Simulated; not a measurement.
# Li3Ga2Sb: one candidate of a structure search, part 2 of 3

Aim: relax a trial structure of Li3Ga2Sb and see where it ends.

DFT PBE, scalar-relativistic, plane waves, PAW.

### 3 Full relaxation

input.yaml

```yaml
crystal:
  lattice:
    - [3.10152212, 0.0, 0.0]
    - [0.0, 3.10152212, 0.0]
    - [0.0, 0.0, 13.15864395]
  atoms:
    - { symbol: Li, position: [0.5, 0.5, 0.83333333] }
    - { symbol: Li, position: [0.5, 0.5, 0.5] }
    - { symbol: Li, position: [0.5, 0.5, 0.16666667] }
    - { symbol: Ga, position: [0.0, 0.0, 0.66666667] }
    - { symbol: Ga, position: [0.0, 0.0, 0.33333333] }
    - { symbol: Sb, position: [0.0, 0.0, 0.0] }
basis:
  ecutwfc: 420
kpoints:
  mp_grid: { grid: [12, 12, 4] }
hamiltonian:
  xc: pbe
scf:
  occupations: { method: gaussian, width: 0.1 }
output:
  forces: true
  stress: true
  eigenvalues: true
relax:
  adjacent_minimum: "off"
  f_tol: 0.01
  max_steps: 80
  cell: { stress_tol: 0.05 }
```

Run with:

```bash
dft run input.yaml --threads 1 --pin off --max-ram 2048MiB --backend cpu --events-out ev --progress --plain --runs-dir out
```

The program printed:

```text
Warning: RAYON_NUM_THREADS=1 ignored (pool sized by the plan → 1); use --threads N
Engine: dft, aarch64-unknown-linux-gnu
Pseudopotentials: kind: paw
Pseudopotential: Li, paw, valence charge 3, recommended cutoff 420 eV (normal), Li.paw
Pseudopotential: Ga, paw, valence charge 13, recommended cutoff 420 eV (normal), Ga.paw
Pseudopotential: Sb, paw, valence charge 15, recommended cutoff 420 eV (normal), Sb.paw
Functional definition: PBE
  parameter kappa = 0.804
  parameter beta = 0.06672455060314922
  exchange = pbe_x(kappa = kappa, mu = beta*pi^2/3)
  correlation = pbe_c(beta = beta)
Crystal: 6 atoms, lattice volume = 126.579 Å³
Basis set: ecut = 420 eV, 2475 PW (Γ), exchange–correlation on 48×48×180 points (8 copies of the dense FFT grid, shifted against one another)
Bands: 31, of which v1, the nominal top of the filled ones, is band 25 counted from 1 (24 counted from 0)
Symmetry: 16 space group operations
Space group: P4/mmm (ITA 123), of the structure as read, at distance tolerance 5.0e-5 Å
k-points: 84 of 576
Non-local potential: Li, projectors of the file, l = 0: 3, l = 1: 2, l = 2: 1
Non-local potential: Ga, projectors of the file, l = 0: 2, l = 1: 2, l = 2: 3, l = 3: 1
Non-local potential: Sb, projectors of the file, l = 0: 2, l = 1: 2, l = 2: 2, l = 3: 2
PAW form: soft (Blöchl's): semilocal exchange-correlation on the pseudo side does not see the compensation charge
PAW one-centre angular grid: Li, 110 points (default); XC on 64 Gauss nodes
PAW one-centre angular grid: Ga, 590 points (default); XC on 64 Gauss nodes
PAW one-centre angular grid: Sb, 590 points (default); XC on 64 Gauss nodes
Initial density: superposition of atomic densities (neutral atoms: chi_scale 0, normalization atom), corrected by the library's trained network
Initial wavefunctions: pseudopotential atomic-orbital guess
Functional: x = pbe(κ = 0.804, μ = 0.2195149727645171), c = pbe(β = 0.06672455060314922)
SCF iter   1: F=—  HF=-14665.956104 eV  |F-HF|=—  |Δ(HF+E_count)|=         —  Δρ=1.31e-3  dr2=1.21e-2  ethr=1.77e-3  ⟨swp⟩=7.1  Hψ=11466  notcnv=0
preconditioner: auto → Kerker (q_TF=auto, 2.337 Å⁻¹)  [metal: Δε(μ)=0.025 eV  Ē_g=12.911 eV  σ=0.100 eV  W_gap=0.14  n_scr=28 (ndim 8)  ℏωp=19.2 eV  f_vac=0.000  D(μ)=2.76/eV (n_scr^D=8)]
SCF iter   2: F=—  HF=-14665.953925 eV  |F-HF|=—  |Δ(HF+E_count)|=   2.18e-3  Δρ=8.87e-4  dr2=5.85e-3  ethr=2.43e-5  ⟨swp⟩=1.3  Hψ=3301  notcnv=0
SCF iter   3: F=—  HF=-14665.953542 eV  |F-HF|=—  |Δ(HF+E_count)|=   3.83e-4  Δρ=6.29e-4  dr2=9.12e-4  ethr=1.17e-5  ⟨swp⟩=2.1  Hψ=3553  notcnv=0
SCF iter   4: F=—  HF=-14665.953211 eV  |F-HF|=—  |Δ(HF+E_count)|=   3.31e-4  Δρ=2.85e-4  dr2=1.91e-4  ethr=1.82e-6  ⟨swp⟩=2.0  Hψ=3554  notcnv=0
SCF iter   5: F=—  HF=-14665.953185 eV  |F-HF|=—  |Δ(HF+E_count)|=   2.56e-5  Δρ=1.49e-4  dr2=6.77e-5  ethr=3.82e-7  ⟨swp⟩=2.3  Hψ=4131  notcnv=0
SCF iter   6: F=—  HF=-14665.953134 eV  |F-HF|=—  |Δ(HF+E_count)|=   5.14e-5  Δρ=5.10e-5  dr2=6.68e-6  ethr=1.35e-7  ⟨swp⟩=2.0  Hψ=3865  notcnv=0
SCF iter   7: F=—  HF=-14665.953133 eV  |F-HF|=—  |Δ(HF+E_count)|=   9.40e-7  Δρ=1.85e-5  dr2=2.19e-6  ethr=1.34e-8  ⟨swp⟩=2.0  Hψ=3755  notcnv=0
SCF iter   8: F=—  HF=-14665.953133 eV  |F-HF|=—  |Δ(HF+E_count)|=   2.33e-7  Δρ=1.68e-5  dr2=5.54e-7  ethr=4.38e-9  ⟨swp⟩=1.4  Hψ=2536  notcnv=0
SCF iter   9: F=-14665.953132 eV  HF=-14665.953132 eV  |F-HF|=9.43e-8  |Δ(HF+E_count)|=   1.34e-7  Δρ=5.70e-6  dr2=7.69e-8  ethr=2.00e-10  ⟨swp⟩=7.1  Hψ=11908  notcnv=0
SCF 1 converged in 9 iterations: F = -14665.953132 eV  dr2 = 7.69e-8
relax step   1: F+E_penalty+E_count = -14665.95313238 eV  Δ(F+E_penalty+E_count) = +0.000e0 eV  max|allowed force component| = 1.411e-1 eV/Å  Δτ_max = 0.0000 Å  P = -3.264 GPa  Ω = 126.579 Å³  (9 SCF iters, dr2 threshold 1.00e-7 eV, accepted)
Crystal: 6 atoms, lattice volume = 112.424 Å³
Basis set: ecut = 420 eV, 2153 PW (Γ), exchange–correlation on 48×48×180 points (8 copies of the dense FFT grid, shifted against one another)
Initial density: handed on by an earlier stage of this run
Initial wavefunctions: those handed on with the density
SCF iter   1: F=—  HF=-14666.416041 eV  |F-HF|=—  |Δ(HF+E_count)|=         —  Δρ=1.12e-2  dr2=1.96e0  ethr=3.10e-3  ⟨swp⟩=7.3  Hψ=10490  notcnv=0  defer=1
preconditioner: auto → Kerker (q_TF=auto, 2.384 Å⁻¹)  [metal: Δε(μ)=0.028 eV  Ē_g=13.388 eV  σ=0.100 eV  W_gap=0.16  n_scr=28 (ndim 8)  ℏωp=20.4 eV  f_vac=0.000  D(μ)=1.61/eV (n_scr^D=6)]
SCF iter   2: F=—  HF=-14666.330018 eV  |F-HF|=—  |Δ(HF+E_count)|=   8.60e-2  Δρ=7.45e-3  dr2=1.27e0  ethr=3.10e-3  ⟨swp⟩=1.0  Hψ=3277  notcnv=0  defer=5
SCF iter   3: F=—  HF=-14666.199749 eV  |F-HF|=—  |Δ(HF+E_count)|=   1.30e-1  Δρ=3.38e-3  dr2=1.40e-1  ethr=2.55e-3  ⟨swp⟩=2.3  Hψ=3101  notcnv=0  defer=7
SCF iter   4: F=—  HF=-14666.183784 eV  |F-HF|=—  |Δ(HF+E_count)|=   1.60e-2  Δρ=2.85e-3  dr2=1.10e-2  ethr=2.81e-4  ⟨swp⟩=2.2  Hψ=4828  notcnv=0  defer=102
SCF iter   5: F=—  HF=-14666.182362 eV  |F-HF|=—  |Δ(HF+E_count)|=   1.42e-3  Δρ=9.13e-4  dr2=1.71e-2  ethr=2.20e-5  ⟨swp⟩=2.9  Hψ=4048  notcnv=0  defer=102
SCF iter   6: F=—  HF=-14666.182648 eV  |F-HF|=—  |Δ(HF+E_count)|=   2.86e-4  Δρ=1.12e-3  dr2=2.72e-2  ethr=2.20e-5  ⟨swp⟩=1.9  Hψ=2743  notcnv=0  defer=102
SCF iter   7: F=—  HF=-14666.181137 eV  |F-HF|=—  |Δ(HF+E_count)|=   1.51e-3  Δρ=4.25e-4  dr2=3.07e-3  ethr=2.20e-5  ⟨swp⟩=1.0  Hψ=2906  notcnv=0  defer=99
SCF iter   8: F=—  HF=-14666.180955 eV  |F-HF|=—  |Δ(HF+E_count)|=   1.82e-4  Δρ=1.49e-4  dr2=4.24e-4  ethr=6.14e-6  ⟨swp⟩=1.0  Hψ=2667  notcnv=0  defer=99
SCF iter   9: F=—  HF=-14666.180922 eV  |F-HF|=—  |Δ(HF+E_count)|=   3.24e-5  Δρ=1.63e-5  dr2=5.86e-7  ethr=1.20e-9  ⟨swp⟩=10.6  Hψ=14085  notcnv=0
SCF iter  10: F=-14666.180922 eV  HF=-14666.180922 eV  |F-HF|=3.85e-7  |Δ(HF+E_count)|=   1.99e-8  Δρ=6.13e-6  dr2=4.24e-7  ethr=1.17e-9  ⟨swp⟩=2.9  Hψ=8394  notcnv=0
SCF 2 converged in 10 iterations: F = -14666.180922 eV  dr2 = 4.24e-7
relax step   2: F+E_penalty+E_count = -14666.18092187 eV  Δ(F+E_penalty+E_count) = -2.278e-1 eV  max|allowed force component| = 1.516e-1 eV/Å  Δτ_max = 0.1252 Å  P = -0.424 GPa  Ω = 112.424 Å³  energy of the carried Pulay correction = +1.865e-3 eV  (10 SCF iters, dr2 threshold 6.00e-7 eV, accepted)
Crystal: 6 atoms, lattice volume = 108.942 Å³
Basis set: ecut = 420 eV, 2061 PW (Γ), exchange–correlation on 48×48×180 points (8 copies of the dense FFT grid, shifted against one another)
iter 1 solved again at ethr=1.97e-3 eV; its pass at ethr=3.10e-3 eV (dr2=9.86e-1 eV) is discarded
SCF iter   1: F=—  HF=-14666.319415 eV  |F-HF|=—  |Δ(HF+E_count)|=         —  Δρ=1.15e-2  dr2=9.87e-1  ethr=1.97e-3  ⟨swp⟩=1.0  Hψ=15889  notcnv=0
preconditioner: auto → Kerker (q_TF=auto, 2.396 Å⁻¹)  [metal: Δε(μ)=0.004 eV  Ē_g=13.495 eV  σ=0.100 eV  W_gap=0.02  n_scr=28 (ndim 8)  ℏωp=20.7 eV  f_vac=0.000  D(μ)=2.63/eV (n_scr^D=8)]
SCF iter   2: F=—  HF=-14666.279242 eV  |F-HF|=—  |Δ(HF+E_count)|=   4.02e-2  Δρ=6.88e-3  dr2=6.30e-1  ethr=1.97e-3  ⟨swp⟩=1.0  Hψ=2604  notcnv=0
SCF iter   3: F=—  HF=-14666.208255 eV  |F-HF|=—  |Δ(HF+E_count)|=   7.10e-2  Δρ=3.07e-3  dr2=1.90e-2  ethr=1.26e-3  ⟨swp⟩=2.5  Hψ=3449  notcnv=0  defer=23
SCF iter   4: F=—  HF=-14666.208840 eV  |F-HF|=—  |Δ(HF+E_count)|=   5.85e-4  Δρ=1.47e-3  dr2=2.76e-3  ethr=3.79e-5  ⟨swp⟩=2.0  Hψ=4102  notcnv=0  defer=33
SCF iter   5: F=—  HF=-14666.206785 eV  |F-HF|=—  |Δ(HF+E_count)|=   2.06e-3  Δρ=5.42e-4  dr2=9.65e-4  ethr=5.53e-6  ⟨swp⟩=2.0  Hψ=3825  notcnv=0  defer=33
SCF iter   6: F=—  HF=-14666.206657 eV  |F-HF|=—  |Δ(HF+E_count)|=   1.28e-4  Δρ=1.34e-4  dr2=6.26e-5  ethr=1.93e-6  ⟨swp⟩=3.0  Hψ=3962  notcnv=0  defer=33
SCF iter   7: F=—  HF=-14666.206654 eV  |F-HF|=—  |Δ(HF+E_count)|=   2.94e-6  Δρ=3.74e-5  dr2=2.84e-6  ethr=1.25e-7  ⟨swp⟩=2.0  Hψ=2857  notcnv=0  defer=33
SCF iter   8: F=-14666.206654 eV  HF=-14666.206654 eV  |F-HF|=7.42e-8  |Δ(HF+E_count)|=   3.92e-9  Δρ=7.89e-6  dr2=1.55e-7  ethr=1.20e-9  ⟨swp⟩=10.3  Hψ=13557  notcnv=0
SCF 3 converged in 8 iterations: F = -14666.206654 eV  dr2 = 1.55e-7
relax step   3: F+E_penalty+E_count = -14666.20665403 eV  Δ(F+E_penalty+E_count) = -2.573e-2 eV  max|allowed force component| = 7.636e-2 eV/Å  Δτ_max = 0.1944 Å  P = +0.341 GPa  Ω = 108.942 Å³  energy of the carried Pulay correction = +2.359e-3 eV  (8 SCF iters, dr2 threshold 6.00e-7 eV, accepted)
[... 12 lines left out ...]
relax step   4: F+E_penalty+E_count = -14666.21764952 eV  Δ(F+E_penalty+E_count) = -1.100e-2 eV  max|allowed force component| = 1.185e-2 eV/Å  Δτ_max = 0.0455 Å  P = +0.022 GPa  Ω = 109.597 Å³  energy of the carried Pulay correction = +2.265e-3 eV  (7 SCF iters, dr2 threshold 6.00e-7 eV, accepted)
[... 12 lines left out ...]
relax step   5: F+E_penalty+E_count = -14666.24922657 eV  Δ(F+E_penalty+E_count) = -3.158e-2 eV  max|allowed force component| = 1.079e-1 eV/Å  Δτ_max = 0.0254 Å  P = -0.089 GPa  Ω = 109.365 Å³  energy of the carried Pulay correction = +2.298e-3 eV  (7 SCF iters, dr2 threshold 5.35e-7 eV, accepted)
[... 13 lines left out ...]
relax step   6: F+E_penalty+E_count = -14666.32108474 eV  Δ(F+E_penalty+E_count) = -7.186e-2 eV  max|allowed force component| = 1.254e-1 eV/Å  Δτ_max = 0.0767 Å  P = -0.174 GPa  Ω = 108.169 Å³  energy of the carried Pulay correction = +2.470e-3 eV  (8 SCF iters, dr2 threshold 6.00e-7 eV, accepted)
[... 14 lines left out ...]
relax step   7: F+E_penalty+E_count = -14666.32864063 eV  Δ(F+E_penalty+E_count) = -7.556e-3 eV  max|allowed force component| = 8.225e-2 eV/Å  Δτ_max = 0.0848 Å  P = -0.081 GPa  Ω = 107.576 Å³  energy of the carried Pulay correction = +2.556e-3 eV  (9 SCF iters, dr2 threshold 6.00e-7 eV, accepted)
[... 11 lines left out ...]
relax step   8: F+E_penalty+E_count = -14666.33397942 eV  Δ(F+E_penalty+E_count) = -5.339e-3 eV  max|allowed force component| = 3.480e-2 eV/Å  Δτ_max = 0.0301 Å  P = +0.040 GPa  Ω = 107.204 Å³  energy of the carried Pulay correction = +2.610e-3 eV  (7 SCF iters, dr2 threshold 6.00e-7 eV, accepted)
[... 11 lines left out ...]
relax step   9: F+E_penalty+E_count = -14666.33461144 eV  Δ(F+E_penalty+E_count) = -6.320e-4 eV  max|allowed force component| = 5.814e-3 eV/Å  Δτ_max = 0.0141 Å  P = -0.004 GPa  Ω = 107.476 Å³  energy of the carried Pulay correction = +2.571e-3 eV  (7 SCF iters, dr2 threshold 7.57e-8 eV, accepted)
Basis set: ecut = 420 eV, 2133 PW (Γ), exchange–correlation on 48×48×150 points (8 copies of the dense FFT grid, shifted against one another)
Initial wavefunctions: pseudopotential atomic-orbital guess (no wavefunctions were taken with the density)
iter 1 solved again at ethr=1.65e-7 eV; its pass at ethr=3.10e-3 eV (dr2=8.25e-5 eV) is discarded
SCF iter   1: F=—  HF=-14666.332445 eV  |F-HF|=—  |Δ(HF+E_count)|=         —  Δρ=1.81e-4  dr2=6.22e-6  ethr=1.65e-7  ⟨swp⟩=3.2  Hψ=17565  notcnv=0
preconditioner: auto → Kerker (q_TF=auto, 2.402 Å⁻¹)  [metal: Δε(μ)=0.043 eV  Ē_g=13.306 eV  σ=0.100 eV  W_gap=0.24  n_scr=28 (ndim 8)  ℏωp=20.9 eV  f_vac=0.000  D(μ)=1.57/eV (n_scr^D=4)]
SCF iter   2: F=—  HF=-14666.332529 eV  |F-HF|=—  |Δ(HF+E_count)|=   8.50e-5  Δρ=1.35e-4  dr2=7.08e-6  ethr=1.24e-8  ⟨swp⟩=2.0  Hψ=3961  notcnv=0
SCF iter   3: F=—  HF=-14666.332551 eV  |F-HF|=—  |Δ(HF+E_count)|=   2.13e-5  Δρ=2.91e-5  dr2=3.37e-7  ethr=1.24e-8  ⟨swp⟩=2.0  Hψ=3911  notcnv=0
SCF iter   4: F=—  HF=-14666.332553 eV  |F-HF|=—  |Δ(HF+E_count)|=   2.28e-6  Δρ=6.11e-6  dr2=9.91e-8  ethr=6.75e-10  ⟨swp⟩=2.0  Hψ=4026  notcnv=0
SCF iter   5: F=—  HF=-14666.332553 eV  |F-HF|=—  |Δ(HF+E_count)|=   1.02e-7  Δρ=1.28e-6  dr2=1.62e-8  ethr=1.98e-10  ⟨swp⟩=2.0  Hψ=3939  notcnv=0
SCF iter   6: F=—  HF=-14666.332553 eV  |F-HF|=—  |Δ(HF+E_count)|=  6.37e-11  Δρ=5.86e-7  dr2=2.60e-9  ethr=3.23e-11  ⟨swp⟩=1.6  Hψ=2680  notcnv=0
SCF iter   7: F=—  HF=-14666.332553 eV  |F-HF|=—  |Δ(HF+E_count)|=  2.56e-10  Δρ=2.28e-7  dr2=2.32e-10  ethr=5.20e-12  ⟨swp⟩=1.7  Hψ=2752  notcnv=0
SCF iter   8: F=-14666.332553 eV  HF=-14666.332553 eV  |F-HF|=3.64e-12  |Δ(HF+E_count)|=  2.91e-11  Δρ=7.03e-8  dr2=9.16e-12  ethr=1.00e-12  ⟨swp⟩=4.5  Hψ=7937  notcnv=0
SCF 10 converged in 8 iterations: F = -14666.332553 eV  dr2 = 9.16e-12
relax step  10: F+E_penalty+E_count = -14666.33255312 eV  Δ(F+E_penalty+E_count) = +2.058e-3 eV  max|allowed force component| = 5.763e-3 eV/Å  Δτ_max = 0.0000 Å  P = -0.010 GPa  Ω = 107.476 Å³  stress off target by 2.79e-2 GPa  SCF on the basis re-selected at this cell (its energy is not comparable with the rows above)  (8 SCF iters)
basis re-selected at this cell: Δ(F+E_penalty+E_count) = +2.058e-3 eV, ΔP = -0.005 GPa vs the last step (what re-selecting the basis moved, of the pressure what is left beyond the Pulay correction that the steps carried, after the strain that the cell walked since its last selection, with what the two solves' SCF thresholds leave and, on support functions, any second-order correction that the steps lacked; it is no measure of the basis error at this ecutwfc). The dense FFT grid was sized anew with the basis: this SCF ran on 24×24×75 points, the steps before it on 24×24×90, so part of this shift can come from that change (see relax.cell in the input reference). This SCF's stress stands 2.79e-2 GPa from its target on what of the cell is left free (relax.cell.stress_tol is 5.00e-2 GPa) and its largest allowed force component is 5.76e-3 eV/Å (relax.f_tol is 1.00e-2 eV/Å): within both
SCF converged after 8 iterations
Free energy (F): -14666.332553 eV
Harris-Foulkes:  -14666.332553 eV  (|F-HF|=3.64e-12)
Internal energy: -14666.324727 eV  (E = F + TS)
E sigma→0 (E₀):  -14666.328640 eV
Entropy (-TS):   -0.007826 eV (-1.304 meV/atom)
Fermi energy:    7.273337 eV
--- Per-component energies (eV) ---
  E_band       = -559.722160
  E_kinetic    = 503.038175
  E_local      = -6124.863444  (includes V_loc(G=0)·N_el)
  E_nonlocal   = 1106.118288
  E_hartree    = 2777.122376
  E_xc         = -309.740032
  E_vxc        = -254.569564  (∫ρ·V_xc dr)
  E_paw        = -8609.348804  (= ΣΔE_a)
  E_vpaw       = -1343.690103  (= ΣTr[D̂ρ^β])
  E_aug_tail   = -0.000179  (compensation charges beyond the density's cutoff)
  E_ewald      = -4008.651108
  E_smearing   = -0.007826  (= −TS)
  E_closure    = -0.000000  (closes the sum)
  Σ components = -14666.332553   (vs F -14666.332553, Δ=0.00e0)
--- Forces (eV/Å), atoms counted from 1 ---
  atom   1  Li     0.00000000    -0.00000000     0.00576258
  atom   2  Li     0.00000000    -0.00000000     0.00000000
  atom   3  Li     0.00000000     0.00000000    -0.00576258
  atom   4  Ga     0.00000000     0.00000000    -0.00349863
  atom   5  Ga     0.00000000     0.00000000     0.00349863
  atom   6  Sb    -0.00000000    -0.00000000     0.00000000
  max |Σ_I F_I| component: 1.77e-30 eV/Å
--- Stress (GPa, compression-positive) ---
       -0.000642      -0.000000      -0.000000
       -0.000000      -0.000642       0.000000
       -0.000000       0.000000      -0.027944
  P = ⅓ Tr σ = -0.0097 GPa (-0.097 kbar)
--- Band table (eV; the first three rows and the last of 84) ---
  k-point 0: bands = ["-39.2958", "-39.2957", "-38.7609", "-22.0438", "-21.8838", "-21.8519", "-21.8201", "-21.8201", "-7.5139", "-7.5065", "-7.4855", "-7.4145", "-7.3927", "-7.3927", "-7.3631", "-7.3631", "-7.3447", "-7.3421", "-4.4446", "-1.3907", "-0.3624", "3.1277", "4.5838", "8.5275", "10.5336", "10.5336", "11.0805", "12.1948", "12.1948", "13.4989", "13.4989"]
  k-point 1: bands = ["-39.2958", "-39.2958", "-38.7609", "-22.0438", "-21.8838", "-21.8519", "-21.8201", "-21.8201", "-7.5139", "-7.5065", "-7.4854", "-7.4146", "-7.3927", "-7.3927", "-7.3631", "-7.3631", "-7.3447", "-7.3421", "-4.4443", "-1.4118", "-0.3104", "2.8845", "5.0387", "7.8806", "10.5396", "10.5396", "11.8859", "12.1414", "12.1414", "13.6200", "13.6200"]
  k-point 2: bands = ["-39.2958", "-39.2958", "-38.7609", "-22.0438", "-21.8838", "-21.8519", "-21.8201", "-21.8201", "-7.5139", "-7.5065", "-7.4853", "-7.4147", "-7.3927", "-7.3927", "-7.3631", "-7.3631", "-7.3447", "-7.3421", "-4.4441", "-1.4315", "-0.2581", "2.6984", "5.5623", "7.2287", "10.5458", "10.5458", "12.0931", "12.0931", "12.8573", "13.7460", "13.7460"]
  k-point 83: bands = ["-39.2860", "-39.2860", "-38.7499", "-21.9780", "-21.8629", "-21.8629", "-21.8137", "-21.7671", "-7.4783", "-7.4763", "-7.4606", "-7.4606", "-7.4158", "-7.4158", "-7.4013", "-7.3116", "-7.2725", "-7.2708", "0.8268", "3.8611", "3.8611", "4.0349", "5.5948", "5.5948", "5.6692", "7.2006", "7.2006", "7.4635", "8.9944", "9.8073", "9.8073"]
--- Relaxed structure (9 steps of the walk, 9 accepted, 1 SCFs on fresh bases) ---
  F+E_penalty+E_count = -14666.33255312 eV   max|allowed force component| = 5.763e-3 eV/Å   (the final SCF, on the basis selected at the relaxed cell)
  cell:  # Å, volume = 107.4757 Å³
    - [3.1274660741255023, 3.569025542109829e-33, 0.0]
    - [3.569025542109829e-33, 3.127466074125503, 0.0]
    - [0.0, 0.0, 10.988164180660132]
  atoms:
    - { symbol: Li, position: [0.5, 0.49999999999999994, 0.8035850083563459] }
    - { symbol: Li, position: [0.5, 0.49999999999999994, 0.5] }
    - { symbol: Li, position: [0.5, 0.49999999999999994, 0.19641499164365386] }
    - { symbol: Ga, position: [6.322824621130851e-35, -1.8495474834829692e-35, 0.6415943276490645] }
    - { symbol: Ga, position: [8.651435223286458e-35, 3.4868518131236293e-35, 0.3584056723509354] }
    - { symbol: Sb, position: [-2.0747273628928087e-34, 2.728840549401101e-36, -8.788765177568857e-20] }
```

Run time: 4.1 min. Hardware: 1 thread of Arm Neoverse V1, shared host; peak memory 0.56 GiB.

Step by step:

| step | energy from step 1 (eV/cell) | largest force component (eV/Å) | pressure (GPa) | volume (Å³) |
| --- | --- | --- | --- | --- |
| 1 | 0.0000 | 0.1411 | -3.26 | 126.58 |
| 2 | -0.2278 | 0.1516 | -0.42 | 112.42 |
| 3 | -0.2535 | 0.0764 | 0.34 | 108.94 |
| 4 | -0.2645 | 0.0119 | 0.02 | 109.60 |
| 5 | -0.2961 | 0.1079 | -0.09 | 109.37 |
| 6 | -0.3680 | 0.1254 | -0.17 | 108.17 |
| 7 | -0.3755 | 0.0823 | -0.08 | 107.58 |
| 8 | -0.3808 | 0.0348 | 0.04 | 107.20 |
| 9 | -0.3815 | 0.0058 | 0.00 | 107.48 |
| 10 | -0.3794 | 0.0058 | -0.01 | 107.48 |

Step 1 is the start. Step 10 repeats the geometry before it on a plane-wave basis chosen anew for that cell, so its energy need not be comparable with the rows above.

|  | before | after | change |
| --- | --- | --- | --- |
| a (Å) | 3.102 | 3.127 | +0.8 % |
| b (Å) | 3.102 | 3.127 | +0.8 % |
| c (Å) | 13.159 | 10.988 | -16.5 % |
| volume (Å³/atom) | 21.10 | 17.91 | -15.1 % |
| shortest distance (Å) | 3.102 | 2.704 | -12.8 % |
| space group (0.01 Å) | P4/mmm | P4/mmm | same |

The run keeps the 16 symmetry operations of the start, so it could not have lowered the symmetry.

(Part 2 of 3 ends here.)
